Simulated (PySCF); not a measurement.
# C₃H₆N₂Si: core binding energies at several levels of theory, part 3 of 4

PySCF 2.14.0. Atoms count from 0. Earlier steps stand in the parts before.

### 6 Core holes by ΔSCF: HF, X2C

What the job is given:

```
{"job": {"kind": "xps", "xc": "HF"}, "charge": 0, "multiplicity": 1}
N     -3.143492     1.747698     0.111023
C     -2.362419     0.919203     0.315959
C     -1.369392    -0.123276     0.531377
C     -0.707666    -0.576700    -0.763592
N      0.508196    -0.845293    -0.932698
Si     1.926531    -0.792786     0.087522
H     -0.619015     0.219748     1.260175
H     -1.879211    -0.995860     0.978519
H     -1.414433    -0.693500    -1.609019
H      2.932502     0.057015    -0.607139
H      1.709288    -0.249572     1.471805
H      2.425312    -2.192393     0.199311
```

With the program's defaults for keys left out, this is: delta-SCF UKS HF, pcX-2 on the ionised atom, pcseg-1 elsewhere, spin-free X2C.

What it wrote:

```text
ground state, core basis on atom 0 (N), 149 functions
  cycle   1  E = -515.35002011  |g| = 7.06e-01
  cycle   2  E = -515.42607144  |g| = 6.15e-01
  cycle   3  E = -515.50635138  |g| = 8.70e-02
  cycle   4  E = -515.50957057  |g| = 3.03e-02
  cycle   5  E = -515.50992758  |g| = 1.08e-02
  cycle   6  E = -515.50997538  |g| = 4.51e-03
  cycle   7  E = -515.50998696  |g| = 1.93e-03
  cycle   8  E = -515.50998873  |g| = 5.75e-04
  cycle   9  E = -515.50998899  |g| = 1.92e-04
  E(ground) = -515.50998899 Eh
hole in N 1s of atom 0
  cycle   1  E = -499.91364750  |g| = 1.82e+00
  cycle   2  E = -500.18509688  |g| = 1.21e+00
  cycle   3  E = -500.59115910  |g| = 2.14e-01
  cycle   4  E = -500.60862938  |g| = 5.69e-02
  cycle   5  E = -500.61078098  |g| = 2.80e-02
  cycle   6  E = -500.61218527  |g| = 2.29e-02
  cycle   7  E = -500.61381482  |g| = 1.75e-02
  cycle   8  E = -500.61579193  |g| = 1.02e-02
  cycle   9  E = -500.61619533  |g| = 2.76e-03
  cycle  10  E = -500.61620998  |g| = 1.15e-03
  cycle  11  E = -500.61621226  |g| = 4.40e-04
  E(ion) = -500.61621226 Eh   <S^2> = 0.9531   hole on atom = 1.000   binding energy = 405.280 eV
ground state, core basis on atom 1 (C), 149 functions
  cycle   1  E = -515.50347605  |g| = 3.43e-02
  cycle   2  E = -515.50358047  |g| = 2.01e-02
  cycle   3  E = -515.50365646  |g| = 6.46e-03
  cycle   4  E = -515.50366556  |g| = 4.85e-04
  E(ground) = -515.50366556 Eh
hole in C 1s of atom 1
  cycle   1  E = -504.20762790  |g| = 1.49e+00
  cycle   2  E = -504.40329975  |g| = 9.85e-01
  cycle   3  E = -504.69969604  |g| = 3.01e-01
  cycle   4  E = -504.73456179  |g| = 6.24e-02
  cycle   5  E = -504.73742970  |g| = 3.05e-02
  cycle   6  E = -504.73946151  |g| = 2.93e-02
  cycle   7  E = -504.74169343  |g| = 2.86e-02
  cycle   8  E = -504.74442365  |g| = 2.80e-02
  cycle   9  E = -504.75568622  |g| = 1.93e-02
  cycle  10  E = -504.75565838  |g| = 6.62e-03
  cycle  11  E = -504.75582195  |g| = 4.82e-03
  cycle  12  E = -504.75585456  |g| = 3.53e-03
  cycle  13  E = -504.75591716  |g| = 1.17e-03
  cycle  14  E = -504.75592182  |g| = 1.33e-03
  cycle  15  E = -504.75593189  |g| = 1.19e-03
  cycle  16  E = -504.75595069  |g| = 1.24e-03
  cycle  17  E = -504.75599357  |g| = 1.05e-03
  cycle  18  E = -504.75606493  |g| = 7.21e-04
  cycle  19  E = -504.75607046  |g| = 5.68e-04
  cycle  20  E = -504.75608339  |g| = 2.65e-04
  E(ion) = -504.75608339 Eh   <S^2> = 1.3855   hole on atom = 1.000   binding energy = 292.457 eV
ground state, core basis on atom 2 (C), 149 functions
  cycle   1  E = -515.49859415  |g| = 2.85e-02
  cycle   2  E = -515.49869861  |g| = 5.47e-03
  cycle   3  E = -515.49870606  |g| = 2.57e-03
  cycle   4  E = -515.49870776  |g| = 7.24e-04
  cycle   5  E = -515.49870792  |g| = 2.38e-04
  E(ground) = -515.49870792 Eh
hole in C 1s of atom 2
  cycle   1  E = -504.18400621  |g| = 1.50e+00
  cycle   2  E = -504.49927780  |g| = 8.17e-01
  cycle   3  E = -504.71817994  |g| = 1.97e-01
  cycle   4  E = -504.73193324  |g| = 8.40e-02
  cycle   5  E = -504.73510750  |g| = 1.80e-02
  cycle   6  E = -504.73554615  |g| = 1.12e-02
  cycle   7  E = -504.73577535  |g| = 6.73e-03
  cycle   8  E = -504.73588047  |g| = 3.38e-03
  cycle   9  E = -504.73591328  |g| = 2.81e-03
  cycle  10  E = -504.73594305  |g| = 2.69e-03
  cycle  11  E = -504.73600516  |g| = 2.52e-03
  cycle  12  E = -504.73612740  |g| = 2.19e-03
  cycle  13  E = -504.73631199  |g| = 1.57e-03
  cycle  14  E = -504.73634895  |g| = 1.35e-03
  cycle  15  E = -504.73636327  |g| = 1.31e-03
  cycle  16  E = -504.73637175  |g| = 1.29e-03
  cycle  17  E = -504.73638691  |g| = 1.28e-03
  cycle  18  E = -504.73644487  |g| = 1.16e-03
  cycle  19  E = -504.73652742  |g| = 7.34e-04
  cycle  20  E = -504.73651315  |g| = 8.78e-04
  cycle  21  E = -504.73653557  |g| = 3.34e-04
  cycle  22  E = -504.73653543  |g| = 2.97e-04
  E(ion) = -504.73653543 Eh   <S^2> = 0.8878   hole on atom = 1.000   binding energy = 292.854 eV
ground state, core basis on atom 3 (C), 149 functions
  cycle   1  E = -515.50138615  |g| = 2.96e-02
  cycle   2  E = -515.50149591  |g| = 6.29e-03
  cycle   3  E = -515.50150384  |g| = 3.55e-03
  cycle   4  E = -515.50150659  |g| = 8.19e-04
  cycle   5  E = -515.50150677  |g| = 2.68e-04
  E(ground) = -515.50150677 Eh
hole in C 1s of atom 3
  cycle   1  E = -504.16355506  |g| = 1.49e+00
  cycle   2  E = -504.42286738  |g| = 9.50e-01
  cycle   3  E = -504.71533381  |g| = 1.86e-01
  cycle   4  E = -504.73052966  |g| = 7.15e-02
  cycle   5  E = -504.73351546  |g| = 3.07e-02
  cycle   6  E = -504.73532979  |g| = 2.57e-02
  cycle   7  E = -504.73699891  |g| = 2.26e-02
  cycle   8  E = -504.73930279  |g| = 2.12e-02
  cycle   9  E = -504.74402414  |g| = 1.47e-02
  cycle  10  E = -504.74570358  |g| = 5.25e-03
  cycle  11  E = -504.74552809  |g| = 5.99e-03
  cycle  12  E = -504.74572985  |g| = 2.97e-03
  cycle  13  E = -504.74576241  |g| = 1.23e-03
  cycle  14  E = -504.74576841  |g| = 1.17e-03
  cycle  15  E = -504.74577451  |g| = 1.02e-03
  cycle  16  E = -504.74578814  |g| = 9.56e-04
  cycle  17  E = -504.74580615  |g| = 4.03e-04
  E(ion) = -504.74580615 Eh   <S^2> = 1.1727   hole on atom = 1.000   binding energy = 292.678 eV
ground state, core basis on atom 4 (N), 149 functions
  cycle   1  E = -515.51297977  |g| = 3.44e-02
  cycle   2  E = -515.51310179  |g| = 1.11e-02
  cycle   3  E = -515.51312152  |g| = 5.97e-03
  cycle   4  E = -515.51312897  |g| = 5.97e-04
  cycle   5  E = -515.51312910  |g| = 3.59e-04
  E(ground) = -515.51312910 Eh
hole in N 1s of atom 4
  cycle   1  E = -499.93832550  |g| = 1.84e+00
  cycle   2  E = -500.31005611  |g| = 1.12e+00
  cycle   3  E = -500.65163787  |g| = 1.34e-01
  cycle   4  E = -500.65893559  |g| = 3.93e-02
  cycle   5  E = -500.65995163  |g| = 2.12e-02
  cycle   6  E = -500.66056775  |g| = 1.42e-02
  cycle   7  E = -500.66092372  |g| = 7.66e-03
  cycle   8  E = -500.66112356  |g| = 4.52e-03
  cycle   9  E = -500.66121026  |g| = 1.73e-03
  cycle  10  E = -500.66122345  |g| = 5.40e-04
  cycle  11  E = -500.66122428  |g| = 1.99e-04
  E(ion) = -500.66122428 Eh   <S^2> = 0.8091   hole on atom = 1.000   binding energy = 404.141 eV
ground state, core basis on atom 5 (Si), 160 functions
  cycle   1  E = -515.56741820  |g| = 7.53e-02
  cycle   2  E = -515.56766370  |g| = 1.49e-02
  cycle   3  E = -515.56769322  |g| = 8.93e-03
  cycle   4  E = -515.56771016  |g| = 1.21e-03
  cycle   5  E = -515.56771064  |g| = 5.25e-04
  cycle   6  E = -515.56771073  |g| = 1.82e-04
  E(ground) = -515.56771073 Eh
hole in Si 1s of atom 5
  cycle   1  E = -446.60012167  |g| = 4.32e+00
  cycle   2  E = -447.54582846  |g| = 1.00e+00
  cycle   3  E = -447.64233440  |g| = 9.25e-02
  cycle   4  E = -447.64508034  |g| = 2.83e-02
  cycle   5  E = -447.64549649  |g| = 6.67e-03
  cycle   6  E = -447.64555976  |g| = 3.68e-03
  cycle   7  E = -447.64557882  |g| = 2.12e-03
  cycle   8  E = -447.64558760  |g| = 1.10e-03
  cycle   9  E = -447.64559042  |g| = 6.34e-04
  cycle  10  E = -447.64559160  |g| = 4.35e-04
  E(ion) = -447.64559160 Eh   <S^2> = 0.7548   hole on atom = 1.000   binding energy = 1848.255 eV
hole in Si 2p of atom 5
  cycle   1  E = -511.31365135  |g| = 1.20e+00
  cycle   2  E = -511.59958076  |g| = 3.95e-01
  cycle   3  E = -511.62888196  |g| = 4.05e-02
  cycle   4  E = -511.62975825  |g| = 1.99e-02
  cycle   5  E = -511.63001480  |g| = 6.97e-03
  cycle   6  E = -511.63009821  |g| = 4.37e-03
  cycle   7  E = -511.63012960  |g| = 2.10e-03
  cycle   8  E = -511.63013987  |g| = 1.20e-03
  cycle   9  E = -511.63014333  |g| = 8.24e-04
  cycle  10  E = -511.63014531  |g| = 5.74e-04
  cycle  11  E = -511.63014679  |g| = 4.24e-04
  E(ion) = -511.63014679 Eh   <S^2> = 0.7592   hole on atom = 1.002   binding energy = 107.147 eV
  2p3/2 = 106.943 eV   2p1/2 = 107.537 eV
```


Binding energies by hole, beside the orbital energy of the ground state; the difference holds orbital relaxation and, for a density functional, its self-interaction error:

```csv
hole,stands for,environment,ΔSCF (eV; 2p as the shell's mean),−ε (eV),⟨S²⟩
N1s on N0,N0,nitrile nitrogen,405.28 (doubtful),424.4,0.953
C1s on C1,C1,nitrile carbon,292.46 (doubtful),307.4,1.385
C1s on C2,C2,sp3 CH2 α to a nitrile,292.85 (doubtful),307.9,0.888
C1s on C3,C3,C=N carbon,292.68 (doubtful),308.5,1.173
N1s on N4,N4,imine nitrogen,404.14,423.8,0.809
Si1s on Si5,Si5,"silicon bonded to N, 3 H",1848.26,1876.7,0.755
Si2p on Si5,Si5,"silicon bonded to N, 3 H",107.14,115.8,0.759
```

Doubtful: the ion did not converge, its hole moved, or its ⟨S²⟩ is well above 0.75.

With the spin-orbit splitting: Si5 2p3/2 106.94, 2p1/2 107.54 eV. The table gives each 2p level as the mean over the whole 2p shell (two parts 2p3/2, one part 2p1/2), which differs a little from the single hole in the log.

### 7 Core holes by ΔSCF: SCAN, X2C

Settings changed since step 6:

```diff
@@ -1,2 +1,2 @@
-{"job": {"kind": "xps", "xc": "HF"}, "charge": 0, "multiplicity": 1}
+{"job": {"kind": "xps", "basis": "pcX-1"}, "charge": 0, "multiplicity": 1}
 N     -3.143492     1.747698     0.111023
```

Method: delta-SCF UKS SCAN, pcX-1 on the ionised atom, pcseg-1 elsewhere, spin-free X2C.

What it wrote:

```text
ground state, core basis on atom 0 (N), 128 functions
  cycle   1  E = -517.29182316  |g| = 5.56e-01
  cycle   2  E = -516.91009154  |g| = 1.38e+00
  cycle   3  E = -517.35493426  |g| = 2.07e-01
  cycle   4  E = -517.36388453  |g| = 8.66e-02
  cycle   5  E = -517.36524482  |g| = 4.33e-02
  cycle   6  E = -517.36567165  |g| = 8.44e-03
  cycle   7  E = -517.36568910  |g| = 3.83e-03
  cycle   8  E = -517.36569139  |g| = 7.17e-04
  cycle   9  E = -517.36569281  |g| = 2.16e-04
  E(ground) = -517.40751646 Eh
hole in N 1s of atom 0
  cycle   1  E = -501.77281115  |g| = 1.84e+00
  cycle   2  E = -496.93769264  |g| = 2.78e+00
  cycle   3  E = -500.51529642  |g| = 1.59e+00
  cycle   4  E = -502.39171754  |g| = 3.41e-01
  cycle   5  E = -502.39928891  |g| = 3.18e-01
  cycle   6  E = -502.46363457  |g| = 1.25e-01
  cycle   7  E = -502.46906804  |g| = 5.40e-02
  cycle   8  E = -502.47035783  |g| = 1.85e-02
  cycle   9  E = -502.47053582  |g| = 7.96e-03
  cycle  10  E = -502.47058237  |g| = 3.76e-03
  cycle  11  E = -502.47060426  |g| = 1.96e-03
  cycle  12  E = -502.47061521  |g| = 1.02e-03
  cycle  13  E = -502.47061763  |g| = 6.11e-04
  cycle  14  E = -502.47061949  |g| = 4.60e-04
  E(ion) = -502.51261565 Eh   <S^2> = 0.8086   hole on atom = 1.000   binding energy = 405.311 eV
ground state, core basis on atom 1 (C), 128 functions
  cycle   1  E = -517.36105020  |g| = 7.62e-02
  cycle   2  E = -517.35094723  |g| = 2.24e-01
  cycle   3  E = -517.36222769  |g| = 1.21e-02
  cycle   4  E = -517.36224865  |g| = 8.08e-03
  cycle   5  E = -517.36226237  |g| = 3.34e-03
  cycle   6  E = -517.36226596  |g| = 4.43e-04
  E(ground) = -517.40763221 Eh
hole in C 1s of atom 1
  cycle   1  E = -506.06949763  |g| = 1.50e+00
  cycle   2  E = -500.26388752  |g| = 2.81e+00
  cycle   3  E = -502.15753966  |g| = 1.94e+00
  cycle   4  E = -506.10541406  |g| = 1.02e+00
  cycle   5  E = -505.54746388  |g| = 1.20e+00
  cycle   6  E = -506.59771510  |g| = 1.45e-01
  cycle   7  E = -506.60722195  |g| = 1.06e-01
  cycle   8  E = -506.61310867  |g| = 2.66e-02
  cycle   9  E = -506.61361498  |g| = 1.54e-02
  cycle  10  E = -506.61374511  |g| = 7.34e-03
  cycle  11  E = -506.61380330  |g| = 4.46e-03
  cycle  12  E = -506.61385469  |g| = 2.78e-03
  cycle  13  E = -506.61386544  |g| = 1.37e-03
  cycle  14  E = -506.61386649  |g| = 4.15e-04
  E(ion) = -506.65705855 Eh   <S^2> = 0.8114   hole on atom = 1.000   binding energy = 292.538 eV
ground state, core basis on atom 2 (C), 128 functions
  cycle   1  E = -517.36363354  |g| = 5.27e-02
  cycle   2  E = -517.36138676  |g| = 1.12e-01
  cycle   3  E = -517.36401136  |g| = 3.03e-02
  cycle   4  E = -517.36422034  |g| = 4.16e-03
  cycle   5  E = -517.36422212  |g| = 3.42e-03
  cycle   6  E = -517.36422548  |g| = 4.94e-04
  E(ground) = -517.40764166 Eh
hole in C 1s of atom 2
  cycle   1  E = -506.04756899  |g| = 1.51e+00
  cycle   2  E = -504.24806366  |g| = 2.46e+00
  cycle   3  E = -506.10326660  |g| = 1.03e+00
  cycle   4  E = -506.44393687  |g| = 6.01e-01
  cycle   5  E = -506.59652549  |g| = 1.63e-01
  cycle   6  E = -506.60291143  |g| = 1.13e-01
  cycle   7  E = -506.60875025  |g| = 1.47e-02
  cycle   8  E = -506.60886479  |g| = 5.98e-03
  cycle   9  E = -506.60888931  |g| = 2.65e-03
  cycle  10  E = -506.60889643  |g| = 1.43e-03
  cycle  11  E = -506.60890318  |g| = 7.17e-04
  cycle  12  E = -506.60890324  |g| = 3.77e-04
  E(ion) = -506.65104423 Eh   <S^2> = 0.7686   hole on atom = 1.000   binding energy = 292.702 eV
ground state, core basis on atom 3 (C), 128 functions
  cycle   1  E = -517.36354723  |g| = 4.46e-02
  cycle   2  E = -517.36296045  |g| = 6.59e-02
  cycle   3  E = -517.36390083  |g| = 1.75e-02
  cycle   4  E = -517.36396765  |g| = 5.52e-03
  cycle   5  E = -517.36397576  |g| = 1.36e-03
  cycle   6  E = -517.36397485  |g| = 5.75e-04
  cycle   7  E = -517.36397497  |g| = 2.33e-04
  E(ground) = -517.40699559 Eh
hole in C 1s of atom 3
  cycle   1  E = -506.02778260  |g| = 1.50e+00
  cycle   2  E = -503.91067243  |g| = 2.33e+00
  cycle   3  E = -506.32200234  |g| = 7.01e-01
  cycle   4  E = -506.34693895  |g| = 7.12e-01
  cycle   5  E = -506.56520398  |g| = 2.65e-01
  cycle   6  E = -506.59548584  |g| = 1.28e-01
  cycle   7  E = -506.60198571  |g| = 5.30e-02
  cycle   8  E = -506.60351776  |g| = 1.04e-02
  cycle   9  E = -506.60365367  |g| = 6.62e-03
  cycle  10  E = -506.60376618  |g| = 4.30e-03
  cycle  11  E = -506.60384266  |g| = 2.50e-03
  cycle  12  E = -506.60386258  |g| = 1.31e-03
  cycle  13  E = -506.60386634  |g| = 5.53e-04
  cycle  14  E = -506.60386656  |g| = 1.86e-04
  E(ion) = -506.64515199 Eh   <S^2> = 0.8414   hole on atom = 1.000   binding energy = 292.845 eV
ground state, core basis on atom 4 (N), 128 functions
  cycle   1  E = -517.36450784  |g| = 6.62e-02
  cycle   2  E = -517.36014808  |g| = 1.52e-01
  cycle   3  E = -517.36534045  |g| = 1.49e-02
  cycle   4  E = -517.36536094  |g| = 1.20e-02
  cycle   5  E = -517.36539243  |g| = 4.17e-03
  cycle   6  E = -517.36539498  |g| = 6.35e-04
  cycle   7  E = -517.36539419  |g| = 1.18e-04
  E(ground) = -517.40697772 Eh
hole in N 1s of atom 4
  cycle   1  E = -501.77315590  |g| = 1.86e+00
  cycle   2  E = -499.42517324  |g| = 2.48e+00
  cycle   3  E = -501.76400347  |g| = 1.12e+00
  cycle   4  E = -502.33956175  |g| = 5.85e-01
  cycle   5  E = -502.36365260  |g| = 5.15e-01
  cycle   6  E = -502.48606994  |g| = 1.06e-01
  cycle   7  E = -502.49064498  |g| = 2.70e-02
  cycle   8  E = -502.49100132  |g| = 6.50e-03
  cycle   9  E = -502.49102815  |g| = 2.45e-03
  cycle  10  E = -502.49103236  |g| = 1.24e-03
  cycle  11  E = -502.49103467  |g| = 4.92e-04
  E(ion) = -502.53127153 Eh   <S^2> = 0.7770   hole on atom = 1.000   binding energy = 404.789 eV
ground state, core basis on atom 5 (Si), 140 functions
  cycle   1  E = -517.46186561  |g| = 1.86e-01
  cycle   2  E = -517.46004500  |g| = 1.02e-01
  cycle   3  E = -517.45739403  |g| = 1.45e-01
  cycle   4  E = -517.46234790  |g| = 1.44e-02
  cycle   5  E = -517.46235980  |g| = 1.23e-02
  cycle   6  E = -517.46239260  |g| = 2.20e-03
  cycle   7  E = -517.46239606  |g| = 2.56e-04
  E(ground) = -517.46315295 Eh
hole in Si 1s of atom 5
  cycle   1  E = -448.51134699  |g| = 4.35e+00
  cycle   2  E = -448.42003046  |g| = 2.16e+00
  cycle   3  E = -448.98722587  |g| = 9.59e-01
  cycle   4  E = -449.43866147  |g| = 5.05e-01
  cycle   5  E = -449.52751931  |g| = 2.72e-01
  cycle   6  E = -449.55848432  |g| = 1.03e-01
  cycle   7  E = -449.56257017  |g| = 5.74e-02
  cycle   8  E = -449.56383942  |g| = 2.19e-02
  cycle   9  E = -449.56408129  |g| = 3.14e-03
  cycle  10  E = -449.56408633  |g| = 1.01e-03
  cycle  11  E = -449.56408743  |g| = 2.43e-04
  E(ion) = -449.57315919 Eh   <S^2> = 0.7524   hole on atom = 1.000   binding energy = 1847.381 eV
hole in Si 2p of atom 5
  cycle   1  E = -513.16760178  |g| = 1.23e+00
  cycle   2  E = -512.98558978  |g| = 1.10e+00
  cycle   3  E = -513.41044718  |g| = 3.50e-01
  cycle   4  E = -513.47446608  |g| = 1.60e-01
  cycle   5  E = -513.48271416  |g| = 9.15e-02
  cycle   6  E = -513.48622001  |g| = 3.53e-02
  cycle   7  E = -513.48673880  |g| = 1.69e-02
  cycle   8  E = -513.48685955  |g| = 4.72e-03
  cycle   9  E = -513.48686901  |g| = 1.07e-03
  cycle  10  E = -513.48687154  |g| = 2.28e-04
  E(ion) = -513.49871882 Eh   <S^2> = 0.7517   hole on atom = 1.002   binding energy = 107.878 eV
  2p3/2 = 107.642 eV   2p1/2 = 108.263 eV
```


The holes in one table. −ε is the ground-state orbital energy:

```csv
hole,stands for,environment,ΔSCF (eV; 2p as the shell's mean),−ε (eV),⟨S²⟩
N1s on N0,N0,nitrile nitrogen,405.31,386.1,0.809
C1s on C1,C1,nitrile carbon,292.54,274.9,0.811
C1s on C2,C2,sp3 CH2 α to a nitrile,292.70,275.6,0.769
C1s on C3,C3,C=N carbon,292.84,276.1,0.841
N1s on N4,N4,imine nitrogen,404.79,386.1,0.777
Si1s on Si5,Si5,"silicon bonded to N, 3 H",1847.38,1794.1,0.752
Si2p on Si5,Si5,"silicon bonded to N, 3 H",107.85,96.9,0.752
```

With the spin-orbit splitting: Si5 2p3/2 107.64, 2p1/2 108.26 eV. The table gives each 2p level as the mean over the whole 2p shell (two parts 2p3/2, one part 2p1/2), which differs a little from the single hole in the log.

(Part 3 of 4 ends here.)
